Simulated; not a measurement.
**K2NaRhF6: a short molecular-dynamics run**

A trajectory of K2NaRhF6, an amorphous cell with 10 atoms that was not relaxed first: 40 steps of 1 fs under a Langevin thermostat at 2000 K.

Program: an electronic-structure code. Level of theory: DFT PBE, plane waves, PAW, scalar-relativistic, no spin polarisation. These are calculated values, not measurements.

**1. The structure to begin with**

The cell holds 10 atoms (F6K2NaRh): a = 6.504 Å, b = 4.344 Å, c = 6.007 Å, α = 78.64°, β = 92.19°, γ = 105.51°.

Coordinates:

```xyz
10
Lattice="6.4011 -0.3411 1.1029 -0.9980 4.2202 0.2482 -1.2109 0.5874 5.8543" Properties=species:S:1:pos:R:3 pbc="T T T"
K    -1.1862    1.6645    5.0952
K    -0.0458    4.1421    2.6338
F     3.7716    2.8630    4.6672
F    -0.6915    3.9997    5.1104
F     4.1657    1.0025    3.8276
F     2.6186    2.7992    5.8798
F     5.0345    0.4084    2.5246
F     4.7815    2.0467    2.6607
Rh    2.6451    2.5505    2.7846
Na    2.3248    0.5338    5.3045
```

**2. The run**

Input file input.yaml:

```yaml
crystal:
  lattice:
    - [6.401052, -0.341146, 1.102907]
    - [-0.997951, 4.220217, 0.248188]
    - [-1.210868, 0.587426, 5.854307]
  atoms:
    - { symbol: K, position: [0.01959, 0.276993, 0.854902] }
    - { symbol: K, position: [0.210498, 0.946981, 0.370086] }
    - { symbol: F, position: [0.808505, 0.657879, 0.617019] }
    - { symbol: F, position: [0.176534, 0.850148, 0.803628] }
    - { symbol: F, position: [0.780872, 0.231514, 0.49689] }
    - { symbol: F, position: [0.663869, 0.598082, 0.853928] }
    - { symbol: F, position: [0.856663, 0.129223, 0.264372] }
    - { symbol: F, position: [0.878377, 0.518822, 0.267011] }
    - { symbol: Rh, position: [0.571981, 0.602935, 0.342326] }
    - { symbol: Na, position: [0.524306, 0.056821, 0.804898] }
kpoints:
  mp_grid: { grid: [3, 4, 3] }
magnetization:
  spin_polarized: false
scf:
  occupations: { method: fermi_dirac, width: 0.05 }
hamiltonian:
  pseudopotentials: { kind: paw }
  xc: pbe
basis:
  ecutwfc: 420
md:
  timestep: 1.0
  n_steps: 40
  ensemble: nvt_langevin
  temperature: 2000.0
  initial_velocities: maxwell_boltzmann
  seed: 601324
```

Command:

```sh
> dft run input.yaml --threads 2 --pin off --max-ram 2560MiB --backend cpu --events-out ev --progress --plain --runs-dir out
```

The log of the run (excerpt; [...] marks lines left out):

```text
Warning: md: disabling space-group detection — thermal motion breaks the input geometry's symmetry, so no spatial operation reduces the k-mesh or symmetrises the density; time reversal is kept, so that k and −k are solved as one point where they differ and the mesh holds both, and exact [...]
Warning: RAYON_NUM_THREADS=2 ignored (pool sized by the plan → 2); use --threads N
[...]
Pseudopotentials: kind: paw
Pseudopotential: K, paw, valence charge 9, recommended cutoff 420 eV (normal), K.paw
Pseudopotential: F, paw, valence charge 7, recommended cutoff 420 eV (normal), F.paw
Pseudopotential: Rh, paw, valence charge 17, recommended cutoff 420 eV (normal), Rh.paw
Pseudopotential: Na, paw, valence charge 9, recommended cutoff 420 eV (normal), Na.paw
Functional definition: PBE
[...]
Crystal: 10 atoms, lattice volume = 160.313 Å³
Basis set: ecut = 420 eV, 3127 PW (Γ), exchange–correlation on 90×60×90 points (8 copies of the dense FFT grid, shifted against one another)
Bands: 53, of which v1, the nominal top of the filled ones, is band 43 counted from 1 (42 counted from 0)
Symmetry: 1 space group operations
k-points: 19 of 36 (time reversal used)
[...]
SCF iter   1: F=—  HF=-15803.712652 eV  |F-HF|=—  |Δ(HF+E_count)|=         —  Δρ=1.48e-2  dr2=2.33e-1  ethr=1.77e-3  ⟨swp⟩=6.9  Hψ=3816  notcnv=0  defer=17
[...]
md step     0: t =     0.00 fs  T =  1800.0 K  F+E_penalty+E_count = -15803.70224099 eV  E_kin = 2.326680 eV  (20 SCF iters)
[...]
md step     1: t =     1.00 fs  T =  2046.2 K  F+E_penalty+E_count = -15804.03215881 eV  E_kin = 2.644902 eV  (20 SCF iters)
[...]
SCF iter   1: F=—  HF=-15804.612058 eV  |F-HF|=—  |Δ(HF+E_count)|=         —  Δρ=3.21e-2  dr2=1.91e0  ethr=2.22e-3  ⟨swp⟩=1.7  Hψ=3945  notcnv=0
```

**3. The output, continued**

Output, continued (excerpt; [...] marks lines left out):

```text
[...]
SCF iter   2: F=—  HF=-15804.542829 eV  |F-HF|=—  |Δ(HF+E_count)|=   6.92e-2  Δρ=4.05e-2  dr2=1.37e0  ethr=2.22e-3  ⟨swp⟩=2.0  Hψ=1159  notcnv=0
[...]
md step     2: t =     2.00 fs  T =  2472.3 K  F+E_penalty+E_count = -15804.51497368 eV  E_kin = 3.195664 eV  (21 SCF iters)
[...]
md step    11: t =    11.00 fs  T =  5951.4 K  F+E_penalty+E_count = -15809.12810511 eV  E_kin = 7.692816 eV  (12 SCF iters)
[...]
md step    20: t =    20.00 fs  T =  5764.8 K  F+E_penalty+E_count = -15809.63817269 eV  E_kin = 7.451639 eV  (19 SCF iters)
[...]
md step    29: t =    29.00 fs  T =  5309.9 K  F+E_penalty+E_count = -15810.11078943 eV  E_kin = 6.863545 eV  (15 SCF iters)
[...]
md step    38: t =    38.00 fs  T =  6652.1 K  F+E_penalty+E_count = -15813.96362393 eV  E_kin = 8.598514 eV  (12 SCF iters)
md step    39: t =    39.00 fs  T =  6939.6 K  F+E_penalty+E_count = -15814.28962864 eV  E_kin = 8.970133 eV  (16 SCF iters)
[...]
md step    40: t =    40.00 fs  T =  7055.9 K  F+E_penalty+E_count = -15814.57911383 eV  E_kin = 9.120472 eV  (21 SCF iters)
SCF converged after 21 iterations
Free energy (F): -15814.579114 eV
[...]
E sigma→0 (E₀):  -15814.518426 eV
Entropy (-TS):   -0.121376 eV (-12.138 meV/atom)
Fermi energy:    3.457997 eV
[...]
--- Forces (eV/Å), atoms counted from 1 ---
  atom   1  K     -0.19001089     0.50606586    -0.65160386
  atom   2  K     -0.16497944     0.58799050     0.79911385
  atom   3  F      0.95278495     0.80809184     2.18292335
  atom   4  F     -0.41222856    -0.27665155    -0.21771672
  atom   5  F     -0.15015397     1.71236103    -2.02867942
  atom   6  F     -1.96983726    -2.37220914     0.01086346
  atom   7  F     -1.58184012     1.00045952     2.20602356
  atom   8  F      0.09160864    -0.53639758     0.17903991
[...]
--- MD trajectory: 40 steps, t = 0.0 → 40.0 fs ---
  final state: T = 7055.9 K   F+E_penalty+E_count = -15814.57911383 eV   E_kin = 9.120472 eV
```

Run time: 6.1 min. Hardware: 2 threads of an Arm CPU, shared host; peak memory 0.64 GiB.

**4. What the atoms did**

One step in 3; energies are changes from step 0; msd is the mean square displacement from the start, the centre of mass held:

| time (fs) | T (K) | potential energy change (meV/atom) | msd F (Å²) | msd Na (Å²) | msd Rh (Å²) | msd K (Å²) |
| --- | --- | --- | --- | --- | --- | --- |
| 0.0 | 1800 | 0.0 | 0.000 | 0.000 | 0.000 | 0.000 |
| 3.0 | 2968 | -139.6 | 0.004 | 0.002 | 0.000 | 0.000 |
| 6.0 | 4315 | -319.6 | 0.019 | 0.007 | 0.000 | 0.002 |
| 9.0 | 5581 | -473.0 | 0.054 | 0.015 | 0.001 | 0.005 |
| 12.0 | 5927 | -567.6 | 0.110 | 0.023 | 0.002 | 0.009 |
| 15.0 | 6050 | -607.6 | 0.186 | 0.033 | 0.004 | 0.014 |
| 18.0 | 6105 | -606.7 | 0.280 | 0.045 | 0.009 | 0.020 |
| 21.0 | 5375 | -585.3 | 0.382 | 0.065 | 0.017 | 0.026 |
| 24.0 | 5077 | -566.1 | 0.485 | 0.097 | 0.029 | 0.033 |
| 27.0 | 5059 | -589.0 | 0.582 | 0.144 | 0.043 | 0.041 |
| 30.0 | 5461 | -677.2 | 0.665 | 0.218 | 0.061 | 0.051 |
| 33.0 | 6204 | -813.7 | 0.737 | 0.328 | 0.081 | 0.060 |
| 36.0 | 6666 | -949.3 | 0.805 | 0.470 | 0.104 | 0.069 |
| 39.0 | 6940 | -1058.7 | 0.880 | 0.628 | 0.130 | 0.078 |
| 40.0 | 7056 | -1087.7 | 0.908 | 0.681 | 0.140 | 0.081 |

time (fs), T (K) and a bar:
```
      0.0       1800 
      2.0       2472 ####
      3.0       2968 #######
      5.0       3774 ###########
      7.0       5120 ###################
      9.0       5581 ######################
     10.0       5930 ########################
     12.0       5927 ########################
     14.0       6082 ########################
     16.0       6210 #########################
     17.0       6234 #########################
     19.0       5688 ######################
     21.0       5375 ####################
     23.0       5087 ###################
     24.0       5077 ###################
     26.0       5061 ###################
     28.0       5258 ####################
     30.0       5461 #####################
     31.0       5773 #######################
     33.0       6204 #########################
     35.0       6553 ###########################
     37.0       6697 ############################
     38.0       6652 ############################
     40.0       7056 ##############################
```

**5. Frames from the trajectory**

Positions (Å) and forces (eV/Å):

```xyz
10
Lattice="6.401 -0.341 1.103 -0.998 4.220 0.248 -1.211 0.587 5.854" Properties=species:S:1:pos:R:3:forces:R:3 pbc="T T T" time_fs=5.0 T=3774 dE=-2.6079
K    -1.185    1.649    5.099   -0.722   -0.035    0.046
K    -0.015    4.136    2.598   -0.834   -0.225   -0.169
F     3.745    2.919    4.661    1.102    1.088   -3.326
F    -0.704    4.018    5.041    1.349    0.364    0.270
F     4.067    1.009    3.910   -4.455   -2.465    4.656
F     2.724    2.840    5.958   -3.738   -0.076    4.264
F     4.991    0.287    2.471    1.511   -4.062   -3.383
F     4.811    2.127    2.606    1.258    4.573   -2.974
Rh    2.651    2.550    2.791    3.849    0.808    0.414
Na    2.256    0.528    5.328    0.679    0.029    0.201
10
Lattice="6.401 -0.341 1.103 -0.998 4.220 0.248 -1.211 0.587 5.854" Properties=species:S:1:pos:R:3:forces:R:3 pbc="T T T" time_fs=10.0 T=5930 dE=-5.1115
K    -1.179    1.633    5.100   -0.970    0.225   -0.007
K     0.027    4.130    2.559   -0.956   -0.212   -0.133
F     3.734    3.010    4.613   -0.276    0.667   -2.309
F    -0.725    4.052    4.958    1.500    0.119    0.259
F     3.902    0.966    4.047   -2.632   -1.263    0.831
F     2.781    2.866    6.098   -2.720   -0.244    2.477
F     4.961    0.118    2.374   -0.556   -0.940   -1.739
F     4.829    2.247    2.526    0.539    0.564   -0.733
Rh    2.670    2.552    2.797    5.295    1.030    0.956
Na    2.200    0.521    5.352    0.776    0.054    0.398
10
Lattice="6.401 -0.341 1.103 -0.998 4.220 0.248 -1.211 0.587 5.854" Properties=species:S:1:pos:R:3:forces:R:3 pbc="T T T" time_fs=15.0 T=6050 dE=-6.0763
K    -1.181    1.614    5.096   -1.147    0.547   -0.096
K     0.072    4.134    2.525   -0.919   -0.185   -0.012
F     3.730    3.096    4.526   -0.875   -0.388   -1.373
F    -0.728    4.099    4.896    1.447   -0.197    0.143
F     3.706    0.897    4.206   -1.296   -0.134   -1.351
F     2.785    2.909    6.241   -2.469   -0.376    0.767
F     4.934   -0.059    2.260   -2.091    1.674   -1.159
F     4.860    2.363    2.435    1.284   -1.935    0.533
Rh    2.701    2.562    2.808    5.904    1.098    1.473
Na    2.160    0.511    5.374    0.163   -0.105    1.076
10
Lattice="6.401 -0.341 1.103 -0.998 4.220 0.248 -1.211 0.587 5.854" Properties=species:S:1:pos:R:3:forces:R:3 pbc="T T T" time_fs=20.0 T=5765 dE=-5.9359
K    -1.194    1.612    5.089   -1.230    0.768   -0.210
K     0.116    4.138    2.495   -0.819   -0.109    0.132
F     3.723    3.175    4.413   -0.642   -1.085   -0.180
F    -0.732    4.152    4.843    1.286   -0.421    0.027
F     3.512    0.827    4.349    0.770    1.195   -3.412
F     2.724    2.950    6.372   -2.721   -0.693   -0.630
F     4.874   -0.209    2.126   -2.688    4.616   -1.366
F     4.897    2.447    2.354    3.117   -3.559    1.411
Rh    2.748    2.585    2.825    4.732   -0.133    1.585
Na    2.121    0.493    5.410   -1.804   -0.580    2.643
10
Lattice="6.401 -0.341 1.103 -0.998 4.220 0.248 -1.211 0.587 5.854" Properties=species:S:1:pos:R:3:forces:R:3 pbc="T T T" time_fs=25.0 T=4930 dE=-5.6681
K    -1.224    1.617    5.080   -1.201    0.852   -0.277
K     0.161    4.132    2.478   -0.737   -0.008    0.214
F     3.718    3.237    4.300    0.347   -0.563    1.669
F    -0.726    4.207    4.791    0.935   -0.557   -0.091
F     3.340    0.772    4.430    3.107    2.150   -5.301
F     2.649    2.973    6.484   -3.113   -1.436   -1.748
F     4.787   -0.300    1.969   -1.689    6.998   -1.762
F     4.967    2.474    2.297    4.080   -3.317    1.998
Rh    2.805    2.606    2.840    2.012   -3.118    0.879
Na    2.051    0.474    5.463   -3.741   -1.001    4.420
10
Lattice="6.401 -0.341 1.103 -0.998 4.220 0.248 -1.211 0.587 5.854" Properties=species:S:1:pos:R:3:forces:R:3 pbc="T T T" time_fs=30.0 T=5461 dE=-6.7718
K    -1.274    1.625    5.073   -0.976    0.769   -0.345
K     0.204    4.124    2.458   -0.622    0.125    0.315
F     3.723    3.295    4.203    1.712    0.693    3.712
F    -0.706    4.245    4.740    0.300   -0.560   -0.269
F     3.200    0.748    4.433    2.750    2.302   -5.094
F     2.524    2.966    6.575   -3.145   -2.594   -2.033
F     4.676   -0.295    1.804   -1.020    7.082   -1.144
F     5.077    2.465    2.273    2.834   -1.881    1.788
Rh    2.864    2.606    2.854    0.916   -5.095   -1.147
Na    1.950    0.428    5.539   -2.749   -0.842    4.216
10
Lattice="6.401 -0.341 1.103 -0.998 4.220 0.248 -1.211 0.587 5.854" Properties=species:S:1:pos:R:3:forces:R:3 pbc="T T T" time_fs=35.0 T=6553 dE=-9.0600
K    -1.327    1.640    5.076   -0.589    0.634   -0.480
K     0.230    4.129    2.436   -0.403    0.341    0.530
F     3.757    3.354    4.168    1.985    1.315    3.792
F    -0.677    4.265    4.684   -0.262   -0.439   -0.404
F     3.107    0.774    4.386    0.571    1.923   -3.100
F     2.370    2.925    6.634   -2.571   -3.070   -1.080
F     4.540   -0.201    1.640   -1.601    4.238    0.715
F     5.224    2.445    2.268    1.100   -0.827    0.912
Rh    2.921    2.594    2.870    1.785   -3.910   -2.920
Na    1.824    0.365    5.657   -0.016   -0.205    2.035
10
Lattice="6.401 -0.341 1.103 -0.998 4.220 0.248 -1.211 0.587 5.854" Properties=species:S:1:pos:R:3:forces:R:3 pbc="T T T" time_fs=40.0 T=7056 dE=-10.8769
K    -1.371    1.653    5.094   -0.190    0.506   -0.652
K     0.248    4.126    2.420   -0.165    0.588    0.799
F     3.810    3.419    4.188    0.953    0.808    2.183
F    -0.650    4.268    4.621   -0.412   -0.277   -0.218
F     3.013    0.839    4.305   -0.150    1.712   -2.029
F     2.197    2.850    6.677   -1.970   -2.372    0.011
F     4.385   -0.064    1.493   -1.582    1.000    2.206
F     5.353    2.421    2.268    0.092   -0.536    0.179
Rh    2.983    2.572    2.879    2.529   -1.548   -2.819
Na    1.704    0.313    5.781    0.895    0.118    0.339
```

**6. Outcome**

| quantity | value |
| --- | --- |
| length | 40 steps of 1 fs |
| temperature, first and last step | 1800 and 7056 K |
| temperature, second half | mean 5818 K, from 4930 to 7056 K |
| potential energy, second half | -749 meV/atom from the start |
| mean square displacement, second half | F 0.648, Na 0.279, Rh 0.067, K 0.051 Å² |
| bonds among non-metal atoms formed or broken | 0 |

What this shows: Against a set 2000 K the second half averages 5818 K, going from 5765 to 7056 K over that half; the potential energy of that half lies 749 meV/atom under the start, and the run is not yet in equilibrium. Over the second half F atoms stand 0.8 Å (root mean square) from where they began, and the farthest move is 1.3 Å. Averages from a run of 40 fs with 10 atoms are rough.
